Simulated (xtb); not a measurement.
# CH4O2SeSi (SMILES O=CO[SiH2][SeH]) at GFN2-xTB

What is the energy change on altering one bond length of CH4O2SeSi at GFN2-xTB? 

The results are computed with xtb 6.7.1.

19 further runs of the same task are left out: 19 set aside as unsound or not needed.

## (1) The structure to begin with

The species is CH4O2SeSi (9 atoms), meant as a singlet with charge 0. As SMILES, `O=CO[SiH2][SeH]`. Geometry: a GFN2-xTB relaxation, a rough one for these elements and not checked as a minimum. This is one conformer, not always the lowest.

Bond lengths: O1–C2 1.192 Å, C2–O3 1.311 Å, O3–Si4 1.671 Å, Si4–Se5 2.256 Å, C2–H6 1.103 Å, Si4–H7 1.454 Å, Si4–H8 1.454 Å, Se5–H9 1.435 Å. Some angles: O1–C2–O3 124.6°, C2–O3–Si4 119.2°, O3–Si4–Se5 98.9°, O1–C2–H6 124.2°, O3–C2–H6 111.1°, O3–Si4–H7 109.2°, O3–Si4–H8 109.3°, Se5–Si4–H7 111.7°, Se5–Si4–H8 111.6°, Si4–Se5–H9 97.1°.

## (2) Energy and forces at GFN2-xTB

coord reads:

```
$coord angs
     2.1505200    -0.7206700    -0.1998900  O
     1.6288300     0.1276500     0.4559200  C
     0.3465600     0.3979000     0.4406500  O
    -0.6585400    -0.4765700    -0.5674100  Si
    -2.6112500     0.5443900    -0.0816700  Se
     2.1656000     0.7861700     1.1586300  H
    -0.6613400    -1.8693600    -0.1488500  H
    -0.2663300    -0.2517100    -1.9493400  H
    -2.0940600     1.4622000     0.8919500  H
$end
```

Launch:

```sh
$ xtb coord --chrg 0 --uhf 0 --grad | tee out.txt
```

Log:

```text
* xtb version 6.7.1
[...]
          :  # basis functions                  36          :
[...]
          :  # electrons                        30          :
[...]
          :  Hamiltonian                  GFN2-xTB          :
[...]
          :  net charge                          0          :
          :  unpaired electrons                  0          :
[...]
   *** convergence criteria satisfied after 13 iterations ***
[...]
         ::                     SUMMARY                     ::
         :::::::::::::::::::::::::::::::::::::::::::::::::::::
         :: total energy             -17.290366298769 Eh    ::
         :: gradient norm              0.000760408344 Eh/a0 ::
         :: HOMO-LUMO gap              3.311114787704 eV    ::
         ::.................................................::
         :: SCC energy               -17.405985024538 Eh    ::
         :: -> isotropic ES            0.062188712233 Eh    ::
         :: -> anisotropic ES         -0.003551352809 Eh    ::
         :: -> anisotropic XC         -0.005317681404 Eh    ::
         :: -> dispersion             -0.005934881670 Eh    ::
         :: repulsion energy           0.115618725769 Eh    ::
         :: add. restraining           0.000000000000 Eh    ::
         :: total charge              -0.000000000000 e     ::
         :::::::::::::::::::::::::::::::::::::::::::::::::::::
[...]
        15        2.0000           -0.3954326             -10.7603 (HOMO)
        16                         -0.2737513              -7.4492 (LUMO)
[...]
     #   Z          covCN         q      C6AA      α(0)
     1   8 O        0.857    -0.370    21.085     6.156
     2   6 C        2.809     0.341    21.218     7.547
     3   8 O        1.624    -0.350    19.926     6.025
     4  14 Si       3.663     0.576    95.573    18.737
     5  34 Se       1.803    -0.334   247.140    27.394
     6   1 H        0.923     0.029     2.608     2.525
     7   1 H        0.921    -0.034     3.717     3.015
     8   1 H        0.921    -0.034     3.720     3.016
     9   1 H        0.926     0.176     1.229     1.733
[...]
molecular dipole:
                 x           y           z       tot (Debye)
 q only:       -0.274       0.124       0.069
   full:        0.503       0.153       0.262       1.492
molecular quadrupole (traceless):
[...]
          | TOTAL ENERGY              -17.290366298769 Eh   |
          | GRADIENT NORM               0.000760408344 Eh/α |
          | HOMO-LUMO GAP               3.311114787704 eV   |
           -------------------------------------------------
[...]
```

Standard error:

```text
normal termination of xtb
```

Wall time 0.034 s (1 thread of Intel Xeon 6975P-C (Granite Rapids), shared host).

## (3) The distorted shape at the same level

in.coord reads:

```
$coord angs
     1.7210810    -1.2475140    -0.7620880  O
     1.1993910    -0.3991940    -0.1062780  C
    -0.0828790    -0.1289440    -0.1215480  O
    -1.0879790    -1.0034140    -1.1296080  Si
    -3.0406890     0.0175460    -0.6438680  Se
     2.1656000     0.7861700     1.1586300  H
    -1.0907790    -2.3962040    -0.7110480  H
    -0.6957690    -0.7785540    -2.5115380  H
    -2.5234990     0.9353560     0.3297520  H
$end
```

Launch:

```sh
$ xtb in.coord --grad --gfn 2 > run.log
```

Log:

```text
* xtb version 6.7.1
[...]
          :  # basis functions                  36          :
[...]
          :  # electrons                        30          :
[...]
          :  Hamiltonian                  GFN2-xTB          :
[...]
          :  net charge                          0          :
          :  unpaired electrons                  0          :
[...]
   *** convergence criteria satisfied after 14 iterations ***
[...]
         ::                     SUMMARY                     ::
         :::::::::::::::::::::::::::::::::::::::::::::::::::::
         :: total energy             -17.186976162601 Eh    ::
         :: gradient norm              0.077565182419 Eh/a0 ::
         :: HOMO-LUMO gap              2.543071363551 eV    ::
         ::.................................................::
         :: SCC energy               -17.287445399410 Eh    ::
         :: -> isotropic ES            0.055975952310 Eh    ::
         :: -> anisotropic ES         -0.003335030999 Eh    ::
         :: -> anisotropic XC         -0.002825721674 Eh    ::
         :: -> dispersion             -0.006289527940 Eh    ::
         :: repulsion energy           0.100469236809 Eh    ::
         :: add. restraining           0.000000000000 Eh    ::
         :: total charge               0.000000000000 e     ::
         :::::::::::::::::::::::::::::::::::::::::::::::::::::
[...]
        15        2.0000           -0.4015372             -10.9264 (HOMO)
        16                         -0.3080811              -8.3833 (LUMO)
[...]
     #   Z          covCN         q      C6AA      α(0)
     1   8 O        0.857    -0.303    19.835     5.971
     2   6 C        1.886     0.337    23.643     7.853
     3   8 O        1.624    -0.317    19.321     5.933
     4  14 Si       3.663     0.575    95.607    18.740
     5  34 Se       1.803    -0.312   246.358    27.351
     6   1 H        0.000    -0.096    13.511     6.721
     7   1 H        0.921    -0.031     3.662     2.993
     8   1 H        0.921    -0.032     3.669     2.995
     9   1 H        0.926     0.178     1.216     1.724
[...]
molecular dipole:
                 x           y           z       tot (Debye)
 q only:       -0.699      -0.202      -0.313
   full:        0.074      -0.196      -0.141       0.641
molecular quadrupole (traceless):
[...]
          | TOTAL ENERGY              -17.186976162601 Eh   |
          | GRADIENT NORM               0.077565182419 Eh/α |
          | HOMO-LUMO GAP               2.543071363551 eV   |
           -------------------------------------------------
[...]
```

Standard error:

```text
normal termination of xtb
```

Run time: 0.029 s. Hardware: 1 thread of Intel Xeon 6975P-C (Granite Rapids), shared host.

## (4) What came out

At GFN2-xTB:

| quantity | value |
| --- | --- |
| first shape: total energy | -17.29037 Eh |
| first shape: dipole moment | 1.49 D |
| first shape: HOMO energy | -10.76 eV |
| first shape: LUMO energy | -7.45 eV |
| first shape: HOMO–LUMO gap | 3.31 eV |
| first shape: dispersion energy | -15.58 kJ/mol |
| first shape: largest force on an atom | 0.028 eV/Å |
| first shape: mean polarisability (D4 model) | 76.1 bohr³ |
| distorted shape: total energy | -17.18698 Eh |
| distorted shape: dipole moment | 0.64 D |
| distorted shape: HOMO energy | -10.93 eV |
| distorted shape: LUMO energy | -8.38 eV |
| distorted shape: HOMO–LUMO gap | 2.54 eV |
| distorted shape: dispersion energy | -16.51 kJ/mol |
| distorted shape: largest force on an atom | 3.189 eV/Å |
| distorted shape: mean polarisability (D4 model) | 80.3 bohr³ |
| energy change with the C2–H6 bond stretched from 1.103 to 1.985 Å | 2.813 eV |

What this shows: With the C2–H6 bond stretched from 1.103 to 1.985 Å the energy rises by 2.81 eV (65 kcal/mol). Mulliken charges (first shape) run from -0.37 on O1 to +0.58 on Si4.
